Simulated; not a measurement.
# C₂H₅BrOSi, SMILES CC(=O)[SiH2]Br: energies of removing a hydrogen

Program: an electronic-structure code through its Python package.

The cells in order, each with its output:

In [1]:
```python
import dft as az
from ase import Atoms


def single_point(molecule, charge=0, unpaired=0):
    calc = (
        molecule.calculation()
        .basis(gaussian="cc-pVDZ")
        .functional("r2scan0")
    )
    if charge:
        calc = calc.charge(charge)
    if unpaired:
        calc = calc.spin("collinear", total=unpaired)
    return calc.run(threads=1).report["free_energy_ev"]

def without(molecule, index):
    rest = az.Crystal.molecule()
    for i, site in enumerate(molecule.cartesian_sites):
        if i != index:
            rest = rest.atom(site.symbol, site.position_ang)
    return rest

atoms = Atoms(["C", "C", "O", "Si", "Br", "H", "H", "H", "H", "H"], positions=[
    (-1.3646, -0.2392, 0.4705),
    (-0.4038, 0.2696, -0.5601),
    (-0.8378, 0.7661, -1.5869),
    (1.4326, 0.1712, -0.3297),
    (2.0255, -0.7794, 1.6325),
    (-0.8377, -0.6625, 1.3483),
    (-2.0006, -1.0321, 0.0242),
    (-2.0127, 0.5935, 0.8154),
    (1.9915, 1.5301, -0.3845),
    (2.0075, -0.6173, -1.4296),
])
c2h5brosi = az.Crystal.molecule_from_ase(atoms)
```

In [2]:
```python
whole = single_point(c2h5brosi, 0)
hydrogen = single_point(az.Crystal.molecule().atom("H", (0, 0, 0)), 0, 1)
print(f"E(molecule) = {whole:.5f} eV, E(H) = {hydrogen:.5f} eV")
for index in [7, 9]:
    radical = single_point(without(c2h5brosi, index), 0, 1)
    print(f"H{index}: homolysis {96.485332 * (radical + hydrogen - whole):.1f} kJ/mol")
    anion = single_point(without(c2h5brosi, index), -1)
    print(f"H{index}: loss of a proton {96.485332 * (anion - whole):.1f} kJ/mol")
```
```text
E(molecule) = -82122.50948 eV, E(H) = -13.58463 eV
H7: homolysis 451.3 kJ/mol
H7: loss of a proton 1613.5 kJ/mol
H9: homolysis 363.4 kJ/mol
H9: loss of a proton 1528.7 kJ/mol
```

Notes:
- Total energies depend on the basis set; only differences at equal settings carry meaning.
- The geometry is a force-field or estimated start, not a minimum of this method, and the basis set is short of its limit. All parts are taken at fixed geometry, without zero-point energy.
- The spin-orbit lowering of heavy atoms is left out.
- Anions want diffuse functions, which this basis lacks.
- The whole script took 78 s on 1 thread of Arm Neoverse V2, with other jobs on the host, peak memory 0.49 GiB.

(Lines on the test bed's own set-up are left out of the output.)
